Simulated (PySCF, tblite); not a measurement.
# C₅H₈GeO₂: geometry, infrared bands and NMR shifts

Aim: predict the infrared bands and NMR shifts of C₅H₈GeO₂ (`C=[C](C)[GeH]1[O]C=C[O]1`).

Programs: tblite 0.8.0 and PySCF 2.14.0, with density-fitted response routines of our own. Each step states its level of theory. These are calculated values for one molecule in the gas phase, unless marked as measured. Atoms count from 0, in the outputs and in this text.

## Step 1: The starting structure

16 atoms, charge 0, multiplicity 1; geometry from: force field or distance geometry start.

Bonds of the start (Å): C0–C1 1.34, C1–C2 1.47, C1–Ge3 1.92, Ge3–O4 1.81, O4–C5 1.38, C5–C6 1.27, C6–O7 1.37, O7–Ge3 1.82, C0–H8 1.10, C0–H9 1.09, C2–H10 1.12, C2–H11 1.12, C2–H12 1.12, Ge3–H13 1.53, C5–H14 1.13, C6–H15 1.11.

## Step 2: Relaxing the molecule with GFN2-xTB

What the job is given:

```
{"job": {"kind": "relax", "xc": "GFN2-xTB", "basis": "xTB"}, "charge": 0, "multiplicity": 1}
C     -1.610700     1.328900     0.028900
C     -1.295100     0.040800     0.205500
C     -2.289800    -0.987500    -0.147700
Ge     0.436400    -0.356100     0.920800
O      1.461400     1.133400     1.071300
C      2.644600     0.748600     0.482300
C      2.672900    -0.311000    -0.224400
O      1.518000    -1.030000    -0.372600
H     -0.873300     2.096100     0.299200
H     -2.584800     1.624900    -0.366200
H     -3.127600    -0.487900    -0.700800
H     -1.879700    -1.774500    -0.828100
H     -2.686600    -1.511400     0.753800
H      0.439700    -1.213300     2.189100
H      3.560100     1.386300     0.650000
H      3.606900    -0.678300    -0.705300
```

Started as:

```console
OMP_NUM_THREADS=1 python probes_run.py task.json out
```

One launch serves the whole session: the jobs run in the order shown.

Standard output:

```text
step      E/eV     max force
  0    -674.87903    4.323
  1    -674.98841    3.592
  2    -675.12352    0.618
  3    -675.15231    0.457
  4    -675.18301    0.781
  5    -675.22390    0.756
  6    -675.25520    0.582
  7    -675.27457    0.317
  8    -675.28282    0.217
  9    -675.28773    0.176
 10    -675.29203    0.172
 11    -675.29767    0.274
 12    -675.30270    0.245
 13    -675.30643    0.144
 14    -675.30910    0.138
 15    -675.31182    0.178
 16    -675.31464    0.233
 17    -675.31711    0.187
 18    -675.31918    0.105
 19    -675.32121    0.121
 20    -675.32360    0.156
 21    -675.32607    0.171
 22    -675.32804    0.117
 23    -675.32953    0.108
 24    -675.33074    0.083
 25    -675.33164    0.096
 26    -675.33223    0.058
 27    -675.33259    0.055
 28    -675.33288    0.042
 29    -675.33325    0.067
 30    -675.33370    0.062
 31    -675.33421    0.060
 32    -675.33478    0.066
 33    -675.33547    0.093
 34    -675.33639    0.134
 35    -675.33752    0.138
 36    -675.33869    0.101
 37    -675.33966    0.062
 38    -675.34037    0.070
 39    -675.34089    0.058
 40    -675.34128    0.046
 41    -675.34159    0.042
 42    -675.34181    0.036
 43    -675.34193    0.022
 44    -675.34201    0.025
 45    -675.34209    0.024
 46    -675.34219    0.036
 47    -675.34229    0.035
 48    -675.34239    0.024
 49    -675.34250    0.022
 50    -675.34260    0.026
 51    -675.34269    0.028
 52    -675.34276    0.018
 53    -675.34279    0.016
 54    -675.34282    0.014
 55    -675.34286    0.020
 56    -675.34289    0.024
 57    -675.34293    0.021
 58    -675.34298    0.023
 59    -675.34304    0.029
 60    -675.34313    0.035
 61    -675.34324    0.036
 62    -675.34334    0.032
 63    -675.34343    0.020
 64    -675.34350    0.031
 65    -675.34358    0.033
 66    -675.34369    0.032
 67    -675.34384    0.035
 68    -675.34406    0.035
 69    -675.34438    0.068
 70    -675.34488    0.088
 71    -675.34555    0.082
 72    -675.34633    0.067
 73    -675.34700    0.047
 74    -675.34748    0.055
 75    -675.34789    0.053
 76    -675.34806    0.072
 77    -675.34847    0.066
 78    -675.34869    0.052
 79    -675.34898    0.032
 80    -675.34905    0.022
 81    -675.34915    0.021
 82    -675.34923    0.033
 83    -675.34935    0.039
 84    -675.34948    0.032
 85    -675.34958    0.029
 86    -675.34965    0.021
 87    -675.34973    0.026
 88    -675.34983    0.030
 89    -675.34995    0.031
 90    -675.35006    0.030
 91    -675.35018    0.033
 92    -675.35036    0.044
 93    -675.35064    0.053
 94    -675.35101    0.046
 95    -675.35136    0.040
 96    -675.35163    0.039
 97    -675.35190    0.043
 98    -675.35221    0.047
 99    -675.35259    0.057
100    -675.35298    0.081
101    -675.35340    0.065
102    -675.35391    0.058
103    -675.35463    0.063
104    -675.35507    0.039
105    -675.35534    0.041
106    -675.35546    0.016
107    -675.35550    0.027
108    -675.35554    0.012
109    -675.35557    0.014
110    -675.35561    0.018
111    -675.35567    0.022
112    -675.35574    0.016
113    -675.35580    0.016
114    -675.35585    0.018
115    -675.35589    0.029
116    -675.35594    0.020
117    -675.35599    0.013
118    -675.35601    0.014
119    -675.35604    0.015
120    -675.35608    0.013
121    -675.35615    0.019
122    -675.35623    0.023
123    -675.35635    0.025
124    -675.35646    0.027
125    -675.35647    0.056
126    -675.35666    0.022
127    -675.35675    0.022
128    -675.35703    0.037
129    -675.35716    0.039
130    -675.35736    0.032
131    -675.35755    0.036
132    -675.35779    0.033
133    -675.35767    0.081
134    -675.35810    0.033
135    -675.35822    0.023
136    -675.35837    0.022
137    -675.35842    0.014
138    -675.35847    0.017
139    -675.35852    0.015
140    -675.35854    0.015
141    -675.35857    0.011
142    -675.35860    0.011
143    -675.35863    0.011
144    -675.35866    0.017
145    -675.35869    0.016
146    -675.35873    0.023
147    -675.35878    0.016
148    -675.35882    0.013
149    -675.35883    0.007
```

Step by step: (not every step is listed)

```
step  energy from step 0 (eV)  largest force (eV/Å)
   0                   0.0000                4.3235
   1                  -0.1094                3.5921
   2                  -0.2445                0.6176
   3                  -0.2733                0.4568
   4                  -0.3040                0.7811
   5                  -0.3449                0.7559
   6                  -0.3762                0.5824
   7                  -0.3955                0.3172
   8                  -0.4038                0.2167
  21                  -0.4470                0.1713
  34                  -0.4574                0.1337
  47                  -0.4633                0.0351
  60                  -0.4641                0.0355
  73                  -0.4680                0.0471
  86                  -0.4706                0.0206
  99                  -0.4736                0.0567
 112                  -0.4767                0.0165
 125                  -0.4774                0.0557
 138                  -0.4794                0.0169
 144                  -0.4796                0.0173
 145                  -0.4797                0.0163
 146                  -0.4797                0.0230
 147                  -0.4798                0.0162
 148                  -0.4798                0.0135
 149                  -0.4798                0.0066
```

Close pairs (by a distance rule), those that changed most:

| bond | before (Å) | after (Å) | change (Å) |
| --- | --- | --- | --- |
| C1–Ge3 | 1.915 | 1.996 | +0.081 |
| C5–H14 | 1.128 | 1.074 | -0.054 |
| C5–C6 | 1.274 | 1.323 | +0.049 |
| C6–H15 | 1.113 | 1.074 | -0.038 |
| C2–H10 | 1.121 | 1.088 | -0.034 |
| C2–H11 | 1.118 | 1.090 | -0.028 |
| C2–H12 | 1.116 | 1.090 | -0.026 |
| C0–H8 | 1.098 | 1.080 | -0.018 |

The next job starts from the end point, and lists it.

## Step 3: Vibrational analysis with GFN2-xTB

What the job is given:

```
{"job": {"kind": "ir", "xc": "GFN2-xTB", "basis": "xTB"}, "charge": 0, "multiplicity": 1}
C     -1.378824     1.185199    -0.609206
C     -1.313882     0.023668     0.017046
C     -2.489858    -0.838696     0.330624
Ge     0.455087    -0.682917     0.612372
O      1.447364     0.463503     1.601196
C      2.616975     0.719522     0.923038
C      2.770768     0.117599    -0.244656
O      1.744644    -0.701091    -0.657457
H     -0.490937     1.765643    -0.809854
H     -2.314016     1.605625    -0.947720
H     -3.413316    -0.382219    -0.018255
H     -2.372127    -1.813509    -0.142277
H     -2.555481    -1.001391     1.406101
H      0.388084    -2.046765     1.308423
H      3.295359     1.397651     1.406755
H      3.602561     0.197123    -0.920058
```

Standard output:

```text
mode    cm-1     km/mol
  1       8.3      0.04
  2      75.3      0.02
  3      86.0      0.06
  4     108.1      0.61
  5     198.8     15.46
  6     245.9      8.95
  7     321.7     34.60
  8     364.7      3.06
  9     374.2     61.27
 10     428.4     55.73
 11     478.7      0.20
 12     506.4      3.25
 13     523.4     23.21
 14     559.7     75.43
 15     651.9    140.00
 16     674.1      0.57
 17     748.2      0.08
 18     751.2      4.83
 19     821.1     54.51
 20     904.5     26.74
 21     944.0      3.48
 22     998.8    146.61
 23    1000.8      8.47
 24    1036.0      0.81
 25    1060.8     82.33
 26    1148.3     82.32
 27    1165.3      5.32
 28    1219.3     44.93
 29    1385.2      5.52
 30    1401.9      3.04
 31    1460.9     11.09
 32    1469.5      4.54
 33    1685.1     95.32
 34    1691.7     25.85
 35    1741.8    500.36
 36    2993.8     19.39
 37    3007.4     10.49
 38    3031.5     27.16
 39    3062.0     18.02
 40    3086.5     37.42
 41    3118.4      1.83
 42    3133.7     36.61
```

Which atoms move in the most intense modes:

```csv
cm⁻¹,km/mol,atoms
374,61.3,"Ge3 40 %, O7 13 %, O4 13 %, C6 12 %"
560,75.4,"O7 42 %, O4 42 %"
652,140.0,H13 92 %
999,146.6,"C6 20 %, C5 20 %, O7 19 %, O4 19 %"
1061,82.3,"H15 19 %, H14 19 %, C5 18 %, C6 17 %"
1148,82.3,"H15 29 %, H14 29 %, O7 10 %, O4 10 %"
1685,95.3,"C5 46 %, C6 46 %"
1742,500.4,H13 95 %
```

## Step 4: Nuclear shieldings: PBE0/pcSseg-1

The job, as its differences from that of step 3:

```diff
@@ -1,2 +1,2 @@
-{"job": {"kind": "ir", "xc": "GFN2-xTB", "basis": "xTB"}, "charge": 0, "multiplicity": 1}
+{"job": {"kind": "nmr", "xc": "PBE0", "basis": "pcSseg-1"}, "charge": 0, "multiplicity": 1}
 C     -1.378824     1.185199    -0.609206
```

Level: GIAO PBE0/pcSseg-1 NMR shielding, non-relativistic, gas phase.

Standard output:

```text
coarse grid: 63456 points
cycle   1  E = -2421.6630124669  dE =  5.379e-01  |g| = 1.252e+00  |ddm| = 3.870e+00
cycle   2  E = -2421.3533194192  dE =  3.097e-01  |g| = 1.802e+00  |ddm| = 2.048e+00
cycle   3  E = -2421.8513287993  dE = -4.980e-01  |g| = 2.553e-01  |ddm| = 1.470e+00
cycle   4  E = -2421.8619657451  dE = -1.064e-02  |g| = 8.726e-02  |ddm| = 2.141e-01
cycle   5  E = -2421.8631559478  dE = -1.190e-03  |g| = 1.833e-02  |ddm| = 7.587e-02
cycle   6  E = -2421.8632175742  dE = -6.163e-05  |g| = 8.963e-03  |ddm| = 1.917e-02
cycle   7  E = -2421.8632368297  dE = -1.926e-05  |g| = 1.111e-03  |ddm| = 7.936e-03
cycle   8  E = -2421.8632371288  dE = -2.990e-07  |g| = 3.780e-04  |ddm| = 1.546e-03
final grid: 134472 points
cycle   9  E = -2421.8632585808  dE = -3.935e-08  |g| = 4.361e-04  |ddm| = 1.665e-03
cycle  10  E = -2421.8632585418  dE =  3.904e-08  |g| = 5.896e-04  |ddm| = 8.706e-04
cycle  11  E = -2421.8632586258  dE = -8.401e-08  |g| = 9.969e-05  |ddm| = 5.245e-04
cycle  12  E = -2421.8632586281  dE = -2.339e-09  |g| = 1.176e-05  |ddm| = 7.649e-05
cycle  13  E = -2421.8632586282  dE = -2.274e-11  |g| = 7.318e-06  |ddm| = 1.413e-05
converged SCF energy = -2421.8632586282

GIAO shielding tensors (ppm)
atom      isotropic    diamagn.    paramagn.     s11        s22        s33       span
  0 C       50.547     254.977    -204.430    -65.694     63.738    153.597    219.291
  1 C       33.584     268.115    -234.531    -70.847     23.522    148.077    218.924
  2 C      160.317     245.559     -85.242    146.597    149.224    185.130     38.534
  3 Ge    1266.664    2757.641   -1490.977   1212.537   1264.433   1323.021    110.484
  4 O      223.337     401.503    -178.166    185.909    207.006    277.097     91.188
  5 C       48.907     250.750    -201.843    -39.697     80.046    106.373    146.071
  6 C       48.906     250.241    -201.335    -39.678     80.057    106.340    146.017
  7 O      223.645     401.033    -177.387    186.181    207.767    276.988     90.807
  8 H       25.901      33.651      -7.750     22.613     23.513     31.576      8.964
  9 H       25.356      31.044      -5.689     22.465     24.872     28.730      6.265
 10 H       29.560      28.598       0.962     25.954     27.723     35.003      9.049
 11 H       29.460      28.917       0.543     25.155     28.391     34.833      9.677
 12 H       29.465      28.613       0.852     25.133     28.451     34.812      9.679
 13 H       25.159      28.794      -3.634     18.962     19.795     36.721     17.758
 14 H       24.895      29.246      -4.351     22.843     24.753     27.087      4.244
 15 H       24.886      29.358      -4.472     22.843     24.741     27.075      4.232
```

Wall time 62 s (1 thread of Arm Neoverse N1, shared host); peak memory 1 GiB.

The references, computed at this level on geometries of the same kind, shield at (ppm): 1H TMS 31.72, 13C TMS 186.9, 17O H2O 336.1, 73Ge GeMe4 1331. Their shielding less the atom's gives the shift. The references are single molecules in the gas phase, so shifts against H2O, NH3, PH3, H3PO4 or CFCl3 are not on the usual liquid scales and can be off by tens of ppm. Atoms listed in one row are averaged.

```csv
atoms,environment,σ (ppm),δ (ppm)
C1,fully substituted alkene carbon,33.6,153.3
"C5, C6",alkene carbon bearing oxygen,48.9,138.0
C0,terminal =CH2 carbon,50.5,136.4
C2,allylic methyl carbon,160.3,26.6
"H14, H15",hydrogen on an alkene carbon bearing oxygen,24.89,6.83
H13,"hydrogen on a germanium bonded to C, 2 O, in a 5-membered ring",25.16,6.56
H9,hydrogen on a terminal =CH2 carbon,25.36,6.36
H8,hydrogen on a terminal =CH2 carbon,25.90,5.82
"H10, H11, H12",hydrogen on an allylic methyl carbon,29.50,2.22
Ge3,"germanium bonded to C, 2 O, H, in a 5-membered ring",1267,64
"O4, O7","oxygen bonded to C, Ge, in a 5-membered ring",223.5,112.6
```

The run also stored atomic charges by several schemes (e):

```csv
atoms,Mulliken,IAO,Hirshfeld,ESP fit
C0,-0.04,-0.28,-0.09,-0.54
C1,-0.71,-0.22,-0.07,0.12
C2,-0.16,-0.42,-0.12,-0.44
Ge3,1.20,1.14,0.52,0.70
"O4, O7",-0.66,-0.57,-0.25,-0.37
"C5, C6",0.11,-0.04,-0.04,-0.12
```

Mayer bond orders: C0–C1 1.96, C1–C2 1.04, C1–Ge3 0.80, Ge3–O4 0.81, O4–C5 0.94, C5–C6 1.80, C6–O7 0.94, O7–Ge3 0.81.

Ring of atoms Ge3, O4, C5, C6, O7: NICS(0) -6.2, NICS(1) -2.5, NICS(1)zz -5.6 ppm (means of both faces).

## Step 5: Summary of results

| quantity | value |
| --- | --- |
| strongest single infrared mode (GFN2-xTB) | 1742 cm⁻¹, 500 km/mol |
| zero-point energy (GFN2-xTB) | 71.0 kcal/mol |
| 13C shifts against TMS (PBE0/pcSseg-1, means over atoms taken as alike) | 153.3, 138.0, 136.4, 26.6 ppm |
| 1H shifts against TMS (PBE0/pcSseg-1, means over atoms taken as alike) | 6.83, 6.56, 6.36, 5.82, 2.22 ppm |
| 73Ge shifts against GeMe4 (PBE0/pcSseg-1) | 64 ppm |
| 17O shifts against H2O (PBE0/pcSseg-1, means over atoms taken as alike) | 112.6 ppm |

In words: Relaxing lowered the energy by 0.480 eV in 149 steps; the close pair that moved most is C1–Ge3, from 1.915 to 1.996 Å. All 42 modes are real, so the xTB geometry is a minimum. The strongest single mode, at 1742 cm⁻¹, moves mainly H13. GFN2-xTB is a fitted tight-binding method: band positions and strengths are rough. Its intensities can rank the bands wrongly. The most deshielded hydrogen is H14, H15 (mean) (hydrogen on an alkene carbon bearing oxygen), at 6.83 ppm: olefinic region. Spin-orbit coupling is left out, which matters for shieldings and couplings at and beside the heavy atoms.
